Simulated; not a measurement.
# NiGe: magnetic order and moments, part 2 of 3

This session on NiGe sets out to relax the cell, then find which magnetic order is lowest, then follow the energy without spin against volume.

DFT PBEsol, scalar-relativistic, plane waves, PAW. Earlier steps stand in the parts before.

### Step 4. Full relaxation

Input file input.yaml:

```yaml
crystal:
  lattice:
    - [0.0, 2.6226330606, 2.6226330606]
    - [2.6226330606, 0.0, 2.6226330606]
    - [2.6226330606, 2.6226330606, 0.0]
  atoms:
    - { symbol: Ni, position: [0.0, 0.0, 0.0] }
    - { symbol: Ge, position: [0.25, 0.25, 0.25] }
basis:
  ecutwfc: 420
kpoints:
  mp_grid: { grid: [14, 14, 14] }
hamiltonian:
  xc: pbesol
scf:
  occupations: { method: gaussian, width: 0.1 }
output:
  forces: true
  stress: true
  eigenvalues: true
relax:
  adjacent_minimum: "off"
  f_tol: 0.01
  max_steps: 80
  cell: { stress_tol: 0.05 }
```

Launch:

```console
$ dft run input.yaml --threads 1 --pin off --max-ram 2560MiB --backend cpu --events-out ev --progress --plain --runs-dir out
```

The program printed:

```text
Warning: RAYON_NUM_THREADS=1 ignored (pool sized by the plan → 1); use --threads N
Engine: dft, aarch64-unknown-linux-gnu
Pseudopotentials: kind: paw
Pseudopotential: Ni, paw, valence charge 18, recommended cutoff 420 eV (normal), Ni.paw
Pseudopotential: Ge, paw, valence charge 14, recommended cutoff 420 eV (normal), Ge.paw
Functional definition: PBEsol
  exchange = pbesol_x
  correlation = pbesol_c
Crystal: 2 atoms, lattice volume = 36.078 Å³
Basis set: ecut = 420 eV, 725 PW (Γ), exchange–correlation on 50×50×50 points (8 copies of the dense FFT grid, shifted against one another)
Bands: 20, of which v1, the nominal top of the filled ones, is band 16 counted from 1 (15 counted from 0)
Symmetry: 24 space group operations
Space group: F-43m (ITA 216), of the structure as read, at distance tolerance 3.3e-5 Å
k-points: 104 of 2744 (time reversal used)
Non-local potential: Ni, projectors of the file, l = 0: 3, l = 1: 2, l = 2: 3, l = 3: 1
Non-local potential: Ge, projectors of the file, l = 0: 2, l = 1: 2, l = 2: 3, l = 3: 1
PAW form: soft (Blöchl's): semilocal exchange-correlation on the pseudo side does not see the compensation charge
PAW frozen core: Ni, regenerated for the run's functional, and the local potential with it (the file was generated under x = pbe(κ = 0.804, μ = 0.2195149727645171), c = pbe(β = 0.06672455060314922))
PAW frozen core: Ge, regenerated for the run's functional, and the local potential with it (the file was generated under x = pbe(κ = 0.804, μ = 0.2195149727645171), c = pbe(β = 0.06672455060314922))
PAW one-centre angular grid: Ni, 590 points (default); XC on 64 Gauss nodes
PAW one-centre angular grid: Ge, 590 points (default); XC on 64 Gauss nodes
Initial density: superposition of atomic densities (neutral atoms: chi_scale 0, normalization atom), corrected by the library's trained network
Initial wavefunctions: pseudopotential atomic-orbital guess
Functional: x = pbesol(κ = 0.804, μ = 0.12345679012345678), c = pbesol(β = 0.046)
SCF iter   1: F=—  HF=-10057.859097 eV  |F-HF|=—  |Δ(HF+E_count)|=         —  Δρ=2.33e-2  dr2=1.28e-1  ethr=1.77e-3  ⟨swp⟩=5.6  Hψ=8356  notcnv=0
preconditioner: auto → LDOS  [metal: Δε(μ)=0.060 eV  Ē_g=16.654 eV  σ=0.100 eV  W_gap=0.32  n_scr=14 (ndim 8)  ℏωp=30.3 eV  f_vac=0.025  D(μ)=1.05/eV (n_scr^D=8)  β→1.0]
SCF iter   2: F=—  HF=-10057.895213 eV  |F-HF|=—  |Δ(HF+E_count)|=   3.61e-2  Δρ=4.26e-2  dr2=3.96e-1  ethr=3.99e-4  ⟨swp⟩=2.0  Hψ=4863  notcnv=0  defer=25  recentre
SCF iter   3: F=—  HF=-10057.845681 eV  |F-HF|=—  |Δ(HF+E_count)|=   4.95e-2  Δρ=3.28e-3  dr2=2.72e-3  ethr=3.99e-4  ⟨swp⟩=2.1  Hψ=3127  notcnv=0  defer=25
SCF iter   4: F=—  HF=-10057.845497 eV  |F-HF|=—  |Δ(HF+E_count)|=   1.85e-4  Δρ=4.78e-4  dr2=5.18e-5  ethr=8.50e-6  ⟨swp⟩=1.1  Hψ=2815  notcnv=0  defer=24
SCF iter   5: F=—  HF=-10057.845501 eV  |F-HF|=—  |Δ(HF+E_count)|=   4.17e-6  Δρ=2.01e-4  dr2=8.79e-6  ethr=1.62e-7  ⟨swp⟩=2.1  Hψ=3251  notcnv=0  defer=24
SCF iter   6: F=—  HF=-10057.845500 eV  |F-HF|=—  |Δ(HF+E_count)|=   5.89e-7  Δρ=1.86e-5  dr2=1.16e-7  ethr=2.75e-8  ⟨swp⟩=2.2  Hψ=2852  notcnv=0  defer=24
SCF iter   7: F=-10057.845500 eV  HF=-10057.845500 eV  |F-HF|=7.08e-10  |Δ(HF+E_count)|=   2.85e-9  Δρ=4.27e-6  dr2=2.45e-9  ethr=3.13e-10  ⟨swp⟩=4.8  Hψ=7619  notcnv=0
SCF 1 converged in 7 iterations: F = -10057.845500 eV  dr2 = 2.45e-9
relax step   1: F+E_penalty+E_count = -10057.84550032 eV  Δ(F+E_penalty+E_count) = +0.000e0 eV  max|allowed force component| = 7.083e-17 eV/Å  Δτ_max = 0.0000 Å  P = -0.174 GPa  Ω = 36.078 Å³  (7 SCF iters, dr2 threshold 1.00e-7 eV, accepted)
Crystal: 2 atoms, lattice volume = 36.040 Å³
Initial density: handed on by an earlier stage of this run
Initial wavefunctions: those handed on with the density
iter 1 solved again at ethr=1.38e-8 eV; its pass at ethr=3.10e-3 eV (dr2=4.42e-6 eV) is discarded
SCF iter   1: F=—  HF=-10057.845538 eV  |F-HF|=—  |Δ(HF+E_count)|=         —  Δρ=9.47e-5  dr2=3.96e-6  ethr=1.38e-8  ⟨swp⟩=2.0  Hψ=10547  notcnv=0
preconditioner: auto → LDOS  [metal: Δε(μ)=0.067 eV  Ē_g=16.720 eV  σ=0.100 eV  W_gap=0.35  n_scr=14 (ndim 8)  ℏωp=30.3 eV  f_vac=0.018  D(μ)=1.01/eV (n_scr^D=8)  β→1.0]
SCF iter   2: F=—  HF=-10057.845538 eV  |F-HF|=—  |Δ(HF+E_count)|=   6.37e-7  Δρ=1.43e-4  dr2=4.66e-6  ethr=1.24e-8  ⟨swp⟩=2.0  Hψ=2618  notcnv=0
SCF iter   3: F=—  HF=-10057.845538 eV  |F-HF|=—  |Δ(HF+E_count)|=   2.37e-7  Δρ=9.19e-5  dr2=1.83e-6  ethr=1.24e-8  ⟨swp⟩=2.0  Hψ=2625  notcnv=0
SCF iter   4: F=—  HF=-10057.845538 eV  |F-HF|=—  |Δ(HF+E_count)|=   2.29e-7  Δρ=2.01e-5  dr2=8.40e-8  ethr=5.70e-9  ⟨swp⟩=1.2  Hψ=2109  notcnv=0
SCF iter   5: F=-10057.845538 eV  HF=-10057.845538 eV  |F-HF|=4.00e-9  |Δ(HF+E_count)|=   8.08e-9  Δρ=3.92e-6  dr2=3.12e-9  ethr=2.36e-10  ⟨swp⟩=4.0  Hψ=6416  notcnv=0
SCF 2 converged in 5 iterations: F = -10057.845538 eV  dr2 = 3.12e-9
relax step   2: F+E_penalty+E_count = -10057.84553786 eV  Δ(F+E_penalty+E_count) = -3.754e-5 eV  max|allowed force component| = 7.980e-17 eV/Å  Δτ_max = 0.0000 Å  P = -0.071 GPa  Ω = 36.040 Å³  energy of the carried Pulay correction = +8.331e-6 eV  (5 SCF iters, dr2 threshold 7.54e-8 eV, accepted)
Crystal: 2 atoms, lattice volume = 36.013 Å³
iter 1 solved again at ethr=7.11e-9 eV; its pass at ethr=3.10e-3 eV (dr2=2.27e-6 eV) is discarded
SCF iter   1: F=—  HF=-10057.845549 eV  |F-HF|=—  |Δ(HF+E_count)|=         —  Δρ=6.93e-5  dr2=2.03e-6  ethr=7.11e-9  ⟨swp⟩=2.0  Hψ=10547  notcnv=0
preconditioner: auto → LDOS  [metal: Δε(μ)=0.066 eV  Ē_g=16.723 eV  σ=0.100 eV  W_gap=0.35  n_scr=14 (ndim 8)  ℏωp=30.3 eV  f_vac=0.018  D(μ)=1.01/eV (n_scr^D=8)  β→1.0]
SCF iter   2: F=—  HF=-10057.845550 eV  |F-HF|=—  |Δ(HF+E_count)|=   7.43e-7  Δρ=1.09e-4  dr2=2.72e-6  ethr=6.35e-9  ⟨swp⟩=2.0  Hψ=2628  notcnv=0
SCF iter   3: F=—  HF=-10057.845550 eV  |F-HF|=—  |Δ(HF+E_count)|=   1.71e-7  Δρ=6.29e-5  dr2=8.55e-7  ethr=6.35e-9  ⟨swp⟩=2.0  Hψ=2630  notcnv=0
SCF iter   4: F=—  HF=-10057.845550 eV  |F-HF|=—  |Δ(HF+E_count)|=   1.09e-7  Δρ=1.08e-5  dr2=2.39e-8  ethr=2.67e-9  ⟨swp⟩=1.7  Hψ=2242  notcnv=0
SCF iter   5: F=-10057.845550 eV  HF=-10057.845550 eV  |F-HF|=1.31e-9  |Δ(HF+E_count)|=   2.51e-9  Δρ=2.16e-6  dr2=9.49e-10  ethr=3.95e-11  ⟨swp⟩=4.0  Hψ=7212  notcnv=0
SCF 3 converged in 5 iterations: F = -10057.845550 eV  dr2 = 9.49e-10
relax step   3: F+E_penalty+E_count = -10057.84554952 eV  Δ(F+E_penalty+E_count) = -1.166e-5 eV  max|allowed force component| = 6.505e-17 eV/Å  Δτ_max = 0.0000 Å  P = +0.000 GPa  Ω = 36.013 Å³  energy of the carried Pulay correction = +1.410e-5 eV  (5 SCF iters, dr2 threshold 1.26e-8 eV, accepted)
Initial wavefunctions: pseudopotential atomic-orbital guess (no wavefunctions were taken with the density)
iter 1 solved again at ethr=1.60e-7 eV; its pass at ethr=3.10e-3 eV (dr2=5.13e-5 eV) is discarded
SCF iter   1: F=—  HF=-10057.845543 eV  |F-HF|=—  |Δ(HF+E_count)|=         —  Δρ=3.99e-6  dr2=2.21e-9  ethr=1.60e-7  ⟨swp⟩=3.0  Hψ=13773  notcnv=0
eigensolver tolerance schedule: the retry pair's looser diagonalisation over-reported the residual by 23171.29 of it (diagonalisation noise at an unbounded share of the residual, at the tolerance the schedule requests for it); recorded, not acted on — ethr = c·dr2/N_el stays at c = 1.0e-1
preconditioner: auto → LDOS  [metal: Δε(μ)=0.066 eV  Ē_g=16.723 eV  σ=0.100 eV  W_gap=0.35  n_scr=14 (ndim 8)  ℏωp=30.3 eV  f_vac=0.016  D(μ)=1.01/eV (n_scr^D=8)  β→1.0]
SCF iter   2: F=—  HF=-10057.845539 eV  |F-HF|=—  |Δ(HF+E_count)|=   3.98e-6  Δρ=8.45e-6  dr2=1.49e-8  ethr=6.91e-12  ⟨swp⟩=3.2  Hψ=5077  notcnv=0
SCF iter   3: F=—  HF=-10057.845539 eV  |F-HF|=—  |Δ(HF+E_count)|=   3.02e-9  Δρ=1.98e-6  dr2=9.21e-10  ethr=6.91e-12  ⟨swp⟩=2.0  Hψ=3737  notcnv=0
SCF iter   4: F=-10057.845539 eV  HF=-10057.845539 eV  |F-HF|=1.64e-11  |Δ(HF+E_count)|=  1.11e-10  Δρ=2.66e-7  dr2=1.43e-11  ethr=1.00e-12  ⟨swp⟩=4.2  Hψ=10588  notcnv=0
SCF 4 converged in 4 iterations: F = -10057.845539 eV  dr2 = 1.43e-11
relax step   4: F+E_penalty+E_count = -10057.84553860 eV  Δ(F+E_penalty+E_count) = +1.092e-5 eV  max|allowed force component| = 5.132e-17 eV/Å  Δτ_max = 0.0000 Å  P = +0.000 GPa  Ω = 36.013 Å³  stress off target by 2.49e-4 GPa  SCF on the basis re-selected at this cell (its energy is not comparable with the rows above)  (4 SCF iters)
basis re-selected at this cell: Δ(F+E_penalty+E_count) = +1.092e-5 eV, ΔP = +0.000 GPa vs the last step (what re-selecting the basis moved, of the pressure what is left beyond the Pulay correction that the steps carried, after the strain that the cell walked since its last selection, with what the two solves' SCF thresholds leave and, on support functions, any second-order correction that the steps lacked; it is no measure of the basis error at this ecutwfc). This SCF's stress stands 2.49e-4 GPa from its target on what of the cell is left free (relax.cell.stress_tol is 5.00e-2 GPa) and its largest allowed force component is 5.13e-17 eV/Å (relax.f_tol is 1.00e-2 eV/Å): within both
SCF converged after 4 iterations
Free energy (F): -10057.845539 eV
Harris-Foulkes:  -10057.845539 eV  (|F-HF|=1.64e-11)
Internal energy: -10057.840483 eV  (E = F + TS)
E sigma→0 (E₀):  -10057.843011 eV
Entropy (-TS):   -0.005056 eV (-2.528 meV/atom)
Fermi energy:    9.999483 eV
--- Per-component energies (eV) ---
  E_band       = -552.158695
  E_kinetic    = 396.349208
  E_local      = -6906.415798  (includes V_loc(G=0)·N_el)
  E_nonlocal   = 1059.533124
  E_hartree    = 2956.540162
  E_xc         = -158.667145
  E_vxc        = -172.966300  (∫ρ·V_xc dr)
  E_paw        = -3576.690151  (= ΣΔE_a)
  E_vpaw       = -841.739605  (= ΣTr[D̂ρ^β])
  E_aug_tail   = 0.000721  (compensation charges beyond the density's cutoff)
  E_ewald      = -3829.605830
  E_core_change = 1.115225  (= ΣΔE_core)
  E_smearing   = -0.005056  (= −TS)
  E_closure    = 0.000000  (closes the sum)
  Σ components = -10057.845539   (vs F -10057.845539, Δ=0.00e0)
--- Forces (eV/Å), atoms counted from 1 ---
  atom   1  Ni    -0.00000000     0.00000000    -0.00000000
  atom   2  Ge    -0.00000000     0.00000000    -0.00000000
  max |Σ_I F_I| component: 1.10e-16 eV/Å
--- Stress (GPa, compression-positive) ---
        0.000249       0.000000       0.000000
        0.000000       0.000249       0.000000
        0.000000       0.000000       0.000249
  P = ⅓ Tr σ = 0.0002 GPa (0.002 kbar)
--- Band table (eV; the first three rows and the last of 104) ---
  k-point 0: bands = ["-92.8801", "-53.4451", "-53.4451", "-53.4451", "-14.1831", "-14.1831", "-14.1831", "-14.1526", "-14.1526", "-0.7566", "7.1660", "7.1660", "7.1660", "8.2322", "8.2322", "15.2968", "15.2968", "15.2968", "17.1001", "17.9742"]
  k-point 1: bands = ["-92.8801", "-53.4451", "-53.4451", "-53.4451", "-14.1831", "-14.1828", "-14.1828", "-14.1525", "-14.1525", "-0.6853", "7.1246", "7.1807", "7.1807", "8.2268", "8.2268", "14.4002", "15.1107", "15.1107", "17.3247", "18.2006"]
  k-point 2: bands = ["-92.8801", "-53.4453", "-53.4451", "-53.4451", "-14.1832", "-14.1820", "-14.1820", "-14.1522", "-14.1522", "-0.4749", "7.0021", "7.2198", "7.2198", "8.2155", "8.2155", "12.9112", "14.6964", "14.6964", "17.2660", "18.6742"]
  k-point 103: bands = ["-92.8799", "-53.4462", "-53.4459", "-53.4456", "-14.1841", "-14.1792", "-14.1707", "-14.1547", "-14.1466", "2.2325", "6.3575", "7.0102", "7.8166", "8.2213", "8.5723", "8.6459", "9.1634", "10.2047", "18.0862", "19.0762"]
--- Relaxed structure (3 steps of the walk, 3 accepted, 1 SCFs on fresh bases) ---
  F+E_penalty+E_count = -10057.84553860 eV   max|allowed force component| = 5.132e-17 eV/Å   (the final SCF, on the basis selected at the relaxed cell)
  cell:  # Å, volume = 36.0134 Å³
    - [-5.044418312566635e-33, 2.6210653903192407, 2.6210653903192407]
    - [2.6210653903192407, -2.0891025334871933e-33, 2.6210653903192407]
    - [2.6210653903192407, 2.6210653903192407, 1.1209818472370292e-33]
  atoms:
    - { symbol: Ni, position: [-5.140448282012575e-34, 1.2239162576220416e-34, -2.447832515244083e-35] }
    - { symbol: Ge, position: [0.25, 0.25, 0.25] }
```

It took 35 s on 1 thread of Arm Neoverse V1, shared host; peak memory 0.39 GiB.

The steps of the relaxation:

```
step  energy from step 1 (eV/cell)  largest force component (eV/Å)  pressure (GPa)  volume (Å³)
   1                        0.0000                          0.0000           -0.17        36.08
   2                        0.0000                          0.0000           -0.07        36.04
   3                       -0.0001                          0.0000            0.00        36.01
   4                        0.0000                          0.0000            0.00        36.01
```

Step 1 is the start. Step 4 repeats the geometry before it on a plane-wave basis chosen anew for that cell, so its energy need not be comparable with the rows above.

Lengths and angles in the start's conventional setting:

|  | before | after | change |
| --- | --- | --- | --- |
| a (Å) | 5.245 | 5.242 | -0.1 % |
| b (Å) | 5.245 | 5.242 | -0.1 % |
| c (Å) | 5.245 | 5.242 | -0.1 % |
| volume (Å³/atom) | 18.04 | 18.01 | -0.2 % |
| shortest distance (Å) | 2.271 | 2.270 | -0.1 % |
| space group (0.01 Å) | F-43m | F-43m | same |

The run keeps the 24 symmetry operations of the start, so it could not have lowered the symmetry.

### Step 5. Start: large parallel starting moments

Input file input.yaml:

```yaml
crystal:
  lattice:
    - [0.0, 2.6210653903, 2.6210653903]
    - [2.6210653903, 0.0, 2.6210653903]
    - [2.6210653903, 2.6210653903, 0.0]
  atoms:
    - { symbol: Ni, position: [0.0, 0.0, 0.0], spin: 2.5 }
    - { symbol: Ge, position: [0.25, 0.25, 0.25] }
basis:
  ecutwfc: 420
kpoints:
  mp_grid: { grid: [14, 14, 14] }
hamiltonian:
  xc: pbesol
scf:
  occupations: { method: gaussian, width: 0.1 }
  lower_state_search: "off"
output:
  forces: true
  stress: true
  eigenvalues: true
  populations: true
magnetization:
  spin_polarized: true
```

Launch:

```console
$ dft run input.yaml --threads 1 --pin off --max-ram 2560MiB --backend cpu --events-out ev --progress --plain --runs-dir out
```

The program printed (excerpt; [...] marks lines left out):

```text
Warning: RAYON_NUM_THREADS=1 ignored (pool sized by the plan → 1); use --threads N
[...]
Pseudopotentials: kind: paw
Pseudopotential: Ni, paw, valence charge 18, recommended cutoff 420 eV (normal), Ni.paw
Pseudopotential: Ge, paw, valence charge 14, recommended cutoff 420 eV (normal), Ge.paw
Functional definition: PBEsol
[...]
Crystal: 2 atoms, lattice volume = 36.013 Å³
Basis set: ecut = 420 eV, 725 PW (Γ), exchange–correlation on 50×50×50 points (8 copies of the dense FFT grid, shifted against one another)
[...]
WARN: the starting moments were not kept: the SCF closed with an absolute magnetisation of 2.5e-7 μB, where they sum to 2.5 μB in size (1 site). That is at most 0.1 of that sum. Measured as dr2_m measures the in/out step, that magnetisation stands 2.1e-14 eV from none, at or under the [...]
Fermi energy:    9.999485 eV
[...]
--- Forces (eV/Å), atoms counted from 1 ---
  atom   1  Ni    -0.00000000    -0.00000000     0.00000000
  atom   2  Ge    -0.00000000     0.00000000     0.00000000
[...]
--- Stress (GPa, compression-positive) ---
        0.000242       0.000000       0.000000
       -0.000000       0.000242      -0.000000
        0.000000      -0.000000       0.000242
  P = ⅓ Tr σ = 0.0002 GPa (0.002 kbar)
--- Band table (eV; the first three rows and the last of 208) ---
[... band rows left out ...]
[...]
--- Löwdin populations: 2 sites ---
  site symbol       q [e]    m [muB]
     0     Ni     17.5876     0.0000
     1     Ge     14.2572     0.0000
  spilling = 0.004849 (of n_electrons = 32.000000)
```

Run time: 38 s. Hardware: 1 thread of Arm Neoverse V1, shared host; peak memory 0.42 GiB.

This run gives -5028.9215 eV/atom at zero smearing, pressure 0.00 GPa and no gap on the mesh. The moments have vanished. The log warns that the starting moments were lost.

### Step 6. Magnetic start: antiferromagnetic, doubled cell, propagation vector (0, 0, 1/2)

Input file input.yaml:

```yaml
crystal:
  lattice:
    - [0.0, 2.6210653903, 2.6210653903]
    - [2.6210653903, 0.0, 2.6210653903]
    - [5.2421307806, 5.2421307806, 0.0]
  atoms:
    - { symbol: Ni, position: [1.0, 0.0, 1.0], spin: 1.0 }
    - { symbol: Ge, position: [0.25, 0.25, 0.125] }
    - { symbol: Ni, position: [1.0, 0.0, 0.5], spin: -1.0 }
    - { symbol: Ge, position: [0.25, 0.25, 0.625] }
basis:
  ecutwfc: 420
kpoints:
  mp_grid: { grid: [14, 14, 7] }
hamiltonian:
  xc: pbesol
scf:
  occupations: { method: gaussian, width: 0.1 }
  lower_state_search: "off"
output:
  forces: true
  stress: true
  eigenvalues: true
  populations: true
magnetization:
  spin_polarized: true
```

Launch:

```console
$ dft run input.yaml --threads 1 --pin off --max-ram 2560MiB --backend cpu --events-out ev --progress --plain --runs-dir out
```

The program printed (excerpt; [...] marks lines left out):

```text
Warning: RAYON_NUM_THREADS=1 ignored (pool sized by the plan → 1); use --threads N
[...]
Pseudopotentials: kind: paw
Pseudopotential: Ni, paw, valence charge 18, recommended cutoff 420 eV (normal), Ni.paw
Pseudopotential: Ge, paw, valence charge 14, recommended cutoff 420 eV (normal), Ge.paw
Functional definition: PBEsol
[...]
Crystal: 4 atoms, lattice volume = 72.027 Å³
Basis set: ecut = 420 eV, 1425 PW (Γ), exchange–correlation on 50×50×100 points (8 copies of the dense FFT grid, shifted against one another)
[...]
WARN: the starting moments were not kept: the SCF closed with an absolute magnetisation of 4.2e-6 μB, where they sum to 2 μB in size (2 sites). That is at most 0.1 of that sum. Measured as dr2_m measures the in/out step, that magnetisation stands 4.1e-12 eV from none, at or under the [...]
  atom   2  Ge     0.00000001     0.00000001    -0.00000001
  atom   3  Ni    -0.00000008    -0.00000008     0.00000008
  atom   4  Ge     0.00000001     0.00000001    -0.00000001
[...]
--- Stress (GPa, compression-positive) ---
        0.000256       0.000000      -0.000000
        0.000000       0.000256      -0.000000
       -0.000000      -0.000000       0.000256
  P = ⅓ Tr σ = 0.0003 GPa (0.003 kbar)
--- Band table (eV; the first three rows and the last of 288) ---
[...]
--- Löwdin populations: 4 sites ---
  site symbol       q [e]    m [muB]
     0     Ni     17.5876    -0.0000
     1     Ge     14.2572     0.0000
     2     Ni     17.5876     0.0000
     3     Ge     14.2572    -0.0000
  spilling = 0.004849 (of n_electrons = 64.000000)
```

Wall time 87 s (1 thread of Arm Neoverse V1, shared host); peak memory 0.66 GiB.

This run gives -5028.9215 eV/atom at zero smearing, pressure 0.00 GPa and no gap on the mesh. The moments have vanished. The log warns that the starting moments were lost.

### Step 7. Which state is lowest

All runs keep the base geometry. A propagation vector, in units of the reciprocal vectors, doubles the cell. Energies are extrapolated to zero smearing. The moments by site are integrated in spheres around the atoms, sized by the neighbour distance.

| start | ends | energy above the lowest (meV/atom) | site moments (μB) | gap on the mesh (eV) | pressure (GPa) | CPU time |
| --- | --- | --- | --- | --- | --- | --- |
| no spin | non-magnetic (imposed) | 0.00 | none | metal | 0.0 | 35 s |
| large parallel starting moments | non-magnetic | 0.00 | none over 0.05 | metal | 0.0 | 38 s |
| antiferromagnetic, doubled cell, propagation vector (0, 0, 1/2) | non-magnetic | 0.00 | none over 0.05 | metal | 0.0 | 87 s |

### Step 8. V/V0 = 1.06, start: no spin polarisation

Input file input.yaml:

```yaml
crystal:
  lattice:
    - [0.0, 2.6724718804, 2.6724718804]
    - [2.6724718804, 0.0, 2.6724718804]
    - [2.6724718804, 2.6724718804, 0.0]
  atoms:
    - { symbol: Ni, position: [0.0, 0.0, 0.0] }
    - { symbol: Ge, position: [0.25, 0.25, 0.25] }
basis:
  ecutwfc: 420
kpoints:
  mp_grid: { grid: [14, 14, 14] }
hamiltonian:
  xc: pbesol
scf:
  occupations: { method: gaussian, width: 0.1 }
  lower_state_search: "off"
output:
  forces: true
  stress: true
  eigenvalues: true
```

Launch:

```console
$ dft run input.yaml --threads 1 --pin off --max-ram 2560MiB --backend cpu --events-out ev --progress --plain --runs-dir out
```

The program printed (excerpt; [...] marks lines left out):

```text
Warning: RAYON_NUM_THREADS=1 ignored (pool sized by the plan → 1); use --threads N
[...]
Pseudopotentials: kind: paw
Pseudopotential: Ni, paw, valence charge 18, recommended cutoff 420 eV (normal), Ni.paw
Pseudopotential: Ge, paw, valence charge 14, recommended cutoff 420 eV (normal), Ge.paw
Functional definition: PBEsol
[...]
Crystal: 2 atoms, lattice volume = 38.174 Å³
[...]
--- Stress (GPa, compression-positive) ---
       -4.953218       0.000000       0.000000
        0.000000      -4.953218      -0.000000
        0.000000      -0.000000      -4.953218
  P = ⅓ Tr σ = -4.9532 GPa (-49.532 kbar)
--- Band table (eV; the first three rows and the last of 104) ---
  k-point 0: bands = ["-93.5994", "-54.1614", "-54.1614", "-54.1614", "-15.0057", "-15.0057", "-15.0057", "-14.9796", "-14.9796", "-1.2516", "6.5257", "6.5257", "6.5257", "7.5347", "7.5347", "14.1342", "14.1342", "14.1342", "15.7618", "16.9213"]
[...]
```

Wall time 7.2 s (1 thread of Arm Neoverse V1, shared host); peak memory 0.38 GiB.

Result: -5028.9038 eV/atom at zero smearing, pressure -4.95 GPa and no gap on the mesh.

(Part 2 of 3 ends here.)
